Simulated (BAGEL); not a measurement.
# UHF/cc-pVDZ (density fitting with qzvpp-jkfit) run of C2BCl2 (SMILES [C]#CB(Cl)Cl)

What is the vertical doublet–quartet gap of C2BCl2 at UHF/cc-pVDZ (density fitting with qzvpp-jkfit)? 

Program for the calculation: BAGEL 1.2.2.

4 further runs of the same task are left out: 3 that didn't finish, 1 set aside as unsound or not needed.

## (1) The structure to begin with

The species is C2BCl2 (5 atoms), meant as a doublet with charge 0. SMILES: `[C]#CB(Cl)Cl`. The coordinates come from a GFN2-xTB relaxation.

Bond lengths: C1–C2 1.204 Å, C2–B3 1.518 Å, B3–Cl4 1.710 Å, B3–Cl5 1.709 Å. Angles: C1–C2–B3 178.9°, C2–B3–Cl4 118.8°, C2–B3–Cl5 118.9°, Cl4–B3–Cl5 122.3°.

## (2) A single-point energy at UHF/cc-pVDZ (density fitting with qzvpp-jkfit)

Contents of job.json:

```json
{ "bagel": [

{
  "title": "molecule",
  "basis": "cc-pvdz.json",
  "df_basis": "qzvpp-jkfit",
  "angstrom": "true",
  "geometry": [
    { "atom": "C", "xyz": [    1.022170,   -1.430340,    1.328810 ] },
    { "atom": "C", "xyz": [    0.457370,   -0.658170,    0.598230 ] },
    { "atom": "B", "xyz": [   -0.240250,    0.336430,   -0.311510 ] },
    { "atom": "Cl", "xyz": [   -1.635060,   -0.164590,   -1.164990 ] },
    { "atom": "Cl", "xyz": [    0.395780,    1.916670,   -0.450540 ] }
  ]
},
{ "title": "uhf", "nopen": 1 },
{ "title": "print", "file": "orbitals.molden", "orbitals": "true" }

]}
```

The basis set cc-pVDZ is read from a file made from the Basis Set Exchange's data (not shown).

On the command line:

```console
BAGEL_NUM_THREADS=1 BAGEL job.json > job.out
```

The log of the run:

```text
* using 1 threads per process

  ===============================================================
  ===============================================================

  *** Geometry ***

  { "atom" : "C", "xyz" : [      1.931621,     -2.702951,      2.511087 ] },
  { "atom" : "C", "xyz" : [      0.864304,     -1.243761,      1.130491 ] },
  { "atom" : "B", "xyz" : [     -0.454007,      0.635761,     -0.588669 ] },
  { "atom" : "Cl", "xyz" : [     -3.089816,     -0.311030,     -2.201512 ] },
  { "atom" : "Cl", "xyz" : [      0.747916,      3.621981,     -0.851397 ] },

  Number of auxiliary basis functions:      481

  Since a DF basis is specified, we compute 2- and 3-index integrals:
    o Being stored without compression. Storage requirement is 0.023 GB

  Number of basis functions:       78
  Number of electrons      :       51

    * METHOD: MOLECULE                             0.19

  *** Open-shell HF ***

  === Nuclear Repulsion ===
   202.6734815190

      * DIIS with orbital gradients will be used.

  === UHF iteration (cc-pvdz.json) ===
      0      -1019.24591488          0.01835527           0.11
      1      -1019.33811691          0.00910595           0.11
      2      -1019.35797101          0.00694070           0.11
      3      -1019.36575032          0.00229582           0.11
      4      -1019.36998101          0.00124371           0.11
      5      -1019.37226938          0.00069834           0.13
      6      -1019.37445052          0.00033527           0.11
      7      -1019.37668889          0.00021961           0.11
      8      -1019.37803416          0.00018851           0.11
      9      -1019.37965353          0.00015228           0.11
     10      -1019.38015172          0.00007589           0.11
     11      -1019.38015087          0.00004074           0.11
     12      -1019.38015504          0.00001635           0.11
     13      -1019.38015499          0.00000770           0.11
     14      -1019.38015563          0.00000181           0.12
     15      -1019.38015564          0.00000109           0.11
     16      -1019.38015566          0.00000066           0.11
     17      -1019.38015567          0.00000033           0.11
     18      -1019.38015567          0.00000023           0.11
     19      -1019.38015567          0.00000015           0.11
     20      -1019.38015567          0.00000008           0.11
     21      -1019.38015567          0.00000003           0.11
     22      -1019.38015567          0.00000003           0.11
     23      -1019.38015567          0.00000001           0.11
    * SCF iteration converged.

    * S^2 (UHF) is 1.1510

    * Permanent dipole moment:
           (   -0.142993,     0.192954,    -0.184656) a.u.

    * METHOD: UHF                                  2.88

    * METHOD: PRINT                                0.01

  ===============================================================
```

It took 3.6 s on 1 thread of Arm Neoverse V2, shared host; peak memory 0.11 GiB.

## (3) The quartet at the same level

Contents of hf.json:

```json
{ "bagel" : [

{
  "title" : "molecule",
  "basis" : "cc-pvdz.json",
  "df_basis" : "qzvpp-jkfit",
  "angstrom" : true,
  "geometry" : [
    { "atom" : "C", "xyz" : [    1.022170,   -1.430340,    1.328810 ] },
    { "atom" : "C", "xyz" : [    0.457370,   -0.658170,    0.598230 ] },
    { "atom" : "B", "xyz" : [   -0.240250,    0.336430,   -0.311510 ] },
    { "atom" : "Cl", "xyz" : [   -1.635060,   -0.164590,   -1.164990 ] },
    { "atom" : "Cl", "xyz" : [    0.395780,    1.916670,   -0.450540 ] }
  ]
},
{
  "title" : "uhf",
  "nopen" : 3
},
{
  "title" : "print",
  "file" : "orbitals.molden",
  "orbitals" : true
}

]}
```

The basis set cc-pVDZ is read from a file made from the Basis Set Exchange's data (not shown).

On the command line:

```console
BAGEL_NUM_THREADS=1 BAGEL hf.json > hf.out
```

The log of the run:

```text
* using 1 threads per process

  ===============================================================
  ===============================================================

  *** Geometry ***

  { "atom" : "C", "xyz" : [      1.931621,     -2.702951,      2.511087 ] },
  { "atom" : "C", "xyz" : [      0.864304,     -1.243761,      1.130491 ] },
  { "atom" : "B", "xyz" : [     -0.454007,      0.635761,     -0.588669 ] },
  { "atom" : "Cl", "xyz" : [     -3.089816,     -0.311030,     -2.201512 ] },
  { "atom" : "Cl", "xyz" : [      0.747916,      3.621981,     -0.851397 ] },

  Number of auxiliary basis functions:      481

  Since a DF basis is specified, we compute 2- and 3-index integrals:
    o Being stored without compression. Storage requirement is 0.023 GB

  Number of basis functions:       78
  Number of electrons      :       51

    * METHOD: MOLECULE                             0.19

  *** Open-shell HF ***

  === Nuclear Repulsion ===
   202.6734815190

      * DIIS with orbital gradients will be used.

  === UHF iteration (cc-pvdz.json) ===
      0      -1019.09972839          0.01535971           0.12
      1      -1019.19386356          0.00812326           0.12
      2      -1019.22185537          0.00503435           0.12
      3      -1019.23173738          0.00278665           0.12
      4      -1019.23946269          0.00153506           0.15
      5      -1019.24089263          0.00094585           0.12
      6      -1019.24179864          0.00041192           0.12
      7      -1019.24206089          0.00020635           0.11
      8      -1019.24211613          0.00008332           0.12
      9      -1019.24212157          0.00002252           0.12
     10      -1019.24212259          0.00001716           0.11
     11      -1019.24212294          0.00001177           0.13
     12      -1019.24212343          0.00000583           0.14
     13      -1019.24212350          0.00000279           0.14
     14      -1019.24212352          0.00000180           0.14
     15      -1019.24212352          0.00000114           0.14
     16      -1019.24212352          0.00000073           0.13
     17      -1019.24212352          0.00000069           0.13
     18      -1019.24212352          0.00000070           0.14
     19      -1019.24212352          0.00000054           0.13
     20      -1019.24212352          0.00000011           0.13
     21      -1019.24212352          0.00000006           0.16
     22      -1019.24212352          0.00000004           0.12
     23      -1019.24212352          0.00000002           0.12
     24      -1019.24212352          0.00000001           0.12
     25      -1019.24212352          0.00000001           0.12
    * SCF iteration converged.

    * S^2 (UHF) is 3.7991

    * Permanent dipole moment:
           (   -0.646309,     0.906540,    -0.841667) a.u.

    * METHOD: UHF                                  3.48

    * METHOD: PRINT                                0.01

  ===============================================================
```

It took 4.2 s on 1 thread of Arm Neoverse V2, shared host; peak memory 0.11 GiB.

## (4) Summary of results

Level: UHF/cc-pVDZ (density fitting with qzvpp-jkfit).

| quantity | value |
| --- | --- |
| doublet: total energy | -1019.38016 Eh |
| doublet: dipole moment | 0.77 D |
| doublet: ⟨S²⟩ | 1.151 |
| quartet: total energy | -1019.24212 Eh |
| quartet: dipole moment | 3.55 D |
| quartet: ⟨S²⟩ | 3.799 |
| vertical energy of the quartet above the doublet | 3.756 eV |

At this shape the quartet lies 3.76 eV (87 kcal/mol) above the doublet. ⟨S²⟩ (doublet) is 1.15 where a pure doublet has 0.75: the reference is spin-contaminated.
